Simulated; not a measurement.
**C₂H₆O₂Si: geometry optimisation**

Aim: relax C₂H₆O₂Si at this level.

The runs use an electronic-structure code; RKS PBE-D4/def2-SVP.

### 1 Starting geometry

SMILES `C[SiH2]C(=O)O`, 11 atoms, charge 0, spin multiplicity 1.

Atoms are counted from 1 here; the program's logs count them from 0.

Bond lengths: C1–Si2 1.879 Å, C1–H6 1.108 Å, C1–H7 1.108 Å, C1–H8 1.108 Å, Si2–C3 1.942 Å, Si2–H9 1.505 Å, Si2–H10 1.505 Å, C3–O4 1.219 Å, C3–O5 1.358 Å, O5–H11 0.988 Å. Angles: Si2–C1–H6 110.0°, Si2–C1–H7 110.0°, Si2–C1–H8 111.6°, H6–C1–H7 107.7°, H6–C1–H8 108.7°, H7–C1–H8 108.8°, C1–Si2–C3 106.4°, C1–Si2–H9 112.5°, C1–Si2–H10 112.5°, C3–Si2–H9 108.4°, C3–Si2–H10 108.3°, H9–Si2–H10 108.4°, Si2–C3–O4 123.5°, Si2–C3–O5 113.8°, O4–C3–O5 122.7°, C3–O5–H11 105.8°.

As a file:

```xyz
11
charge 0, multiplicity 1
C    -1.1203    1.2881    0.3840
Si    0.5290    0.3936    0.4936
C     0.3741   -1.1845   -0.6279
O    -0.6370   -1.4754   -1.2428
O     1.4997   -1.9436   -0.6661
H    -1.9345    0.6271    0.7413
H    -1.3387    1.5505   -0.6700
H    -1.1231    2.2158    0.9900
H     1.6733    1.2285   -0.0159
H     0.8518   -0.0522    1.8945
H     1.2910   -2.7046   -1.2600
```

### 2 Relaxation

input.yaml reads:

```yaml
crystal:
  periodic: [false, false, false]
  atoms:
    - { symbol: C, position_ang: [-1.120296, 1.288072, 0.383953] }
    - { symbol: Si, position_ang: [0.529026, 0.393572, 0.493582] }
    - { symbol: C, position_ang: [0.374111, -1.184518, -0.627904] }
    - { symbol: O, position_ang: [-0.637026, -1.475427, -1.242798] }
    - { symbol: O, position_ang: [1.499681, -1.943569, -0.666142] }
    - { symbol: H, position_ang: [-1.934484, 0.627138, 0.741266] }
    - { symbol: H, position_ang: [-1.338723, 1.550482, -0.670047] }
    - { symbol: H, position_ang: [-1.12307, 2.215752, 0.990035] }
    - { symbol: H, position_ang: [1.673305, 1.22848, -0.015871] }
    - { symbol: H, position_ang: [0.851758, -0.052219, 1.894526] }
    - { symbol: H, position_ang: [1.291018, -2.704562, -1.26] }
basis:
  gaussian: { orbitals: def2-SVP }
hamiltonian:
  xc: pbe
  dispersion: d4
output:
  forces: true
relax:
  f_tol: 0.003
  max_steps: 120
```

Launch:

```console
$ dft run input.yaml --threads 1 --pin off --max-ram 2560MiB --backend cpu --events-out ev --progress --plain --runs-dir out
```

Output:

```text
Warning: RAYON_NUM_THREADS=1 ignored (pool sized by the plan → 1); use --threads N
The last accepted step is kept in <dir> (removed where the run ends without a failure and the disk answers)
Engine: dft, aarch64-unknown-linux-gnu
Functional definition: PBE
  parameter kappa = 0.804
  parameter beta = 0.06672455060314922
  exchange = pbe_x(kappa = kappa, mu = beta*pi^2/3)
  correlation = pbe_c(beta = beta)
1146 factors; their error is unknown
mean field evaluation 1: about -14114.9004 eV, gradient 7.1e1 eV
mean field evaluation 2: about -14087.5638 eV, gradient 1.3e2 eV
mean field evaluation 4: about -14125.3805 eV, gradient 1.1e1 eV
mean field evaluation 8: about -14125.6140 eV, gradient 2.7e-1 eV
mean field evaluation 16: about -14125.5492 eV, gradient 6.5e-4 eV
mean field -14125.54922314 eV, -519.1043593092 hartree, gradient 3.6e-5 eV, S^2 0.000000; 0 other end points of the search recorded, 0 dependent functions left out
the calculation of the forces begins
reference -14125.54925753 eV, -519.1043605730 hartree; 24, 24 occupied and 80, 80 virtual orbitals, 1146 factors
relax step   1: F+E_penalty+E_count = -14125.75619278 eV  Δ(F+E_penalty+E_count) = +0.000e0 eV  max|allowed force component| = 2.199e-2 eV/Å  Δτ_max = 0.0000 Å  (28 SCF iters, accepted)
these checks for a lower state are left out or cut short: starts, cluster_reference, orbital_swaps, neighbouring_geometries, increment
1146 factors; their error is unknown
mean field -14125.54924993 eV, -519.1043602936 hartree, gradient 2.2e-5 eV, S^2 0.000000; 0 other end points of the search recorded, 0 dependent functions left out
the calculation of the forces begins
reference -14125.54928431 eV, -519.1043615574 hartree; 24, 24 occupied and 80, 80 virtual orbitals, 1146 factors
relax step   2: F+E_penalty+E_count = -14125.75627289 eV  Δ(F+E_penalty+E_count) = -8.012e-5 eV  max|allowed force component| = 1.706e-2 eV/Å  Δτ_max = 0.0028 Å  (23 SCF iters, accepted)
these checks for a lower state are left out or cut short: starts, cluster_reference, orbital_swaps, neighbouring_geometries, increment
1146 factors; their error is unknown
mean field evaluation 32: about -14125.5493 eV, gradient 1.4e-5 eV
mean field -14125.54926341 eV, -519.1043607891 hartree, gradient 1.4e-5 eV, S^2 0.000000; 0 other end points of the search recorded, 0 dependent functions left out
the calculation of the forces begins
reference -14125.54929779 eV, -519.1043620526 hartree; 24, 24 occupied and 80, 80 virtual orbitals, 1146 factors
relax step   3: F+E_penalty+E_count = -14125.75630349 eV  Δ(F+E_penalty+E_count) = -3.060e-5 eV  max|allowed force component| = 1.354e-2 eV/Å  Δτ_max = 0.0047 Å  (31 SCF iters, accepted)
these checks for a lower state are left out or cut short: starts, cluster_reference, orbital_swaps, neighbouring_geometries, increment
1146 factors; their error is unknown
mean field -14125.54929896 eV, -519.1043620955 hartree, gradient 1.7e-5 eV, S^2 0.000000; 0 other end points of the search recorded, 0 dependent functions left out
the calculation of the forces begins
reference -14125.54933334 eV, -519.1043633590 hartree; 24, 24 occupied and 80, 80 virtual orbitals, 1146 factors
relax step   4: F+E_penalty+E_count = -14125.75631627 eV  Δ(F+E_penalty+E_count) = -1.277e-5 eV  max|allowed force component| = 6.032e-3 eV/Å  Δτ_max = 0.0016 Å  (23 SCF iters, accepted)
these checks for a lower state are left out or cut short: starts, cluster_reference, orbital_swaps, neighbouring_geometries, increment
1146 factors; their error is unknown
mean field -14125.54931437 eV, -519.1043626619 hartree, gradient 2.0e-5 eV, S^2 0.000000; 0 other end points of the search recorded, 0 dependent functions left out
the calculation of the forces begins
reference -14125.54934876 eV, -519.1043639256 hartree; 24, 24 occupied and 80, 80 virtual orbitals, 1146 factors
relax step   5: F+E_penalty+E_count = -14125.75632001 eV  Δ(F+E_penalty+E_count) = -3.748e-6 eV  max|allowed force component| = 2.476e-3 eV/Å  Δτ_max = 0.0008 Å  (21 SCF iters, accepted)
1146 factors; their error is unknown
mean field evaluation 64: about -14125.5493 eV, gradient 3.5e-5 eV
mean field -14125.54931437 eV, -519.1043626619 hartree, gradient 1.9e-5 eV, S^2 0.000000; 1 other end points of the search recorded, 0 dependent functions left out
the calculation of the forces begins
reference -14125.54934876 eV, -519.1043639256 hartree; 24, 24 occupied and 80, 80 virtual orbitals, 1146 factors
Total energy: -14125.75635440 eV, -519.1119712426 hartree
Atom 0 at    -1.119982     1.289165     0.384729 Å, force    -0.001373    -0.000449    -0.000606 eV/Å
Atom 1 at     0.528776     0.393695     0.491947 Å, force    -0.000182     0.000596     0.000749 eV/Å
Atom 2 at     0.370485    -1.183989    -0.627450 Å, force    -0.002196    -0.000025    -0.002476 eV/Å
Atom 3 at    -0.638009    -1.478625    -1.244577 Å, force     0.000290     0.000303     0.000905 eV/Å
Atom 4 at     1.498323    -1.940422    -0.661806 Å, force     0.001649    -0.000672     0.000976 eV/Å
Atom 5 at    -1.934242     0.624087     0.735244 Å, force     0.000455     0.000554    -0.000406 eV/Å
Atom 6 at    -1.335799     1.558208    -0.668487 Å, force     0.000223     0.000321     0.000890 eV/Å
Atom 7 at    -1.126950     2.213052     0.996482 Å, force     0.000447    -0.000432     0.000225 eV/Å
Atom 8 at     1.673883     1.223966    -0.021551 Å, force     0.000322     0.000378    -0.000324 eV/Å
Atom 9 at     0.855233    -0.053492     1.891201 Å, force     0.000075     0.000293     0.000504 eV/Å
Atom 10 at     1.293582    -2.702444    -1.255133 Å, force     0.000290    -0.000867    -0.000436 eV/Å
Dipole moment:     0.091628     0.051475     0.071142 e Å
```

It took 19 s on 1 thread of Arm Neoverse V1, shared host; peak memory 0.13 GiB.

The steps of the relaxation:

| step | energy from step 1 (eV) | largest force component (eV/Å) |
| --- | --- | --- |
| 1 | 0.0000 | 0.0220 |
| 2 | -0.0001 | 0.0171 |
| 3 | -0.0001 | 0.0135 |
| 4 | -0.0001 | 0.0060 |
| 5 | -0.0001 | 0.0025 |

Bonds that changed most:

| bond | before (Å) | after (Å) | change (Å) |
| --- | --- | --- | --- |
| Si2–C3 | 1.942 | 1.941 | -0.001 |
| Si2–H9 | 1.505 | 1.505 | -0.001 |
| C1–H6 | 1.108 | 1.108 | +0.000 |
| Si2–H10 | 1.505 | 1.505 | -0.000 |
| O5–H11 | 0.988 | 0.987 | -0.000 |
| C1–H7 | 1.108 | 1.108 | +0.000 |
| C3–O5 | 1.358 | 1.358 | +0.000 |
| C1–Si2 | 1.879 | 1.879 | -0.000 |

### 3 Results

| quantity | value |
| --- | --- |
| energy gained | 0.0001 eV |
| root mean square move | 0.006 Å |
| dipole moment | 0.61 D |

**Reading.** Bond lengths: C1–Si2 1.879 Å, C1–H6 1.108 Å, C1–H7 1.108 Å, C1–H8 1.108 Å, Si2–C3 1.941 Å, Si2–H9 1.505 Å, Si2–H10 1.505 Å, C3–O4 1.218 Å, C3–O5 1.358 Å, O5–H11 0.987 Å. Angles: Si2–C1–H6 109.9°, Si2–C1–H7 109.9°, Si2–C1–H8 111.8°, H6–C1–H7 107.6°, H6–C1–H8 108.7°, H7–C1–H8 108.7°, C1–Si2–C3 106.4°, C1–Si2–H9 112.7°, C1–Si2–H10 112.6°, C3–Si2–H9 108.3°, C3–Si2–H10 108.2°, H9–Si2–H10 108.4°, Si2–C3–O4 123.8°, Si2–C3–O5 113.5°, O4–C3–O5 122.7°, C3–O5–H11 105.8°. No frequencies were computed here.
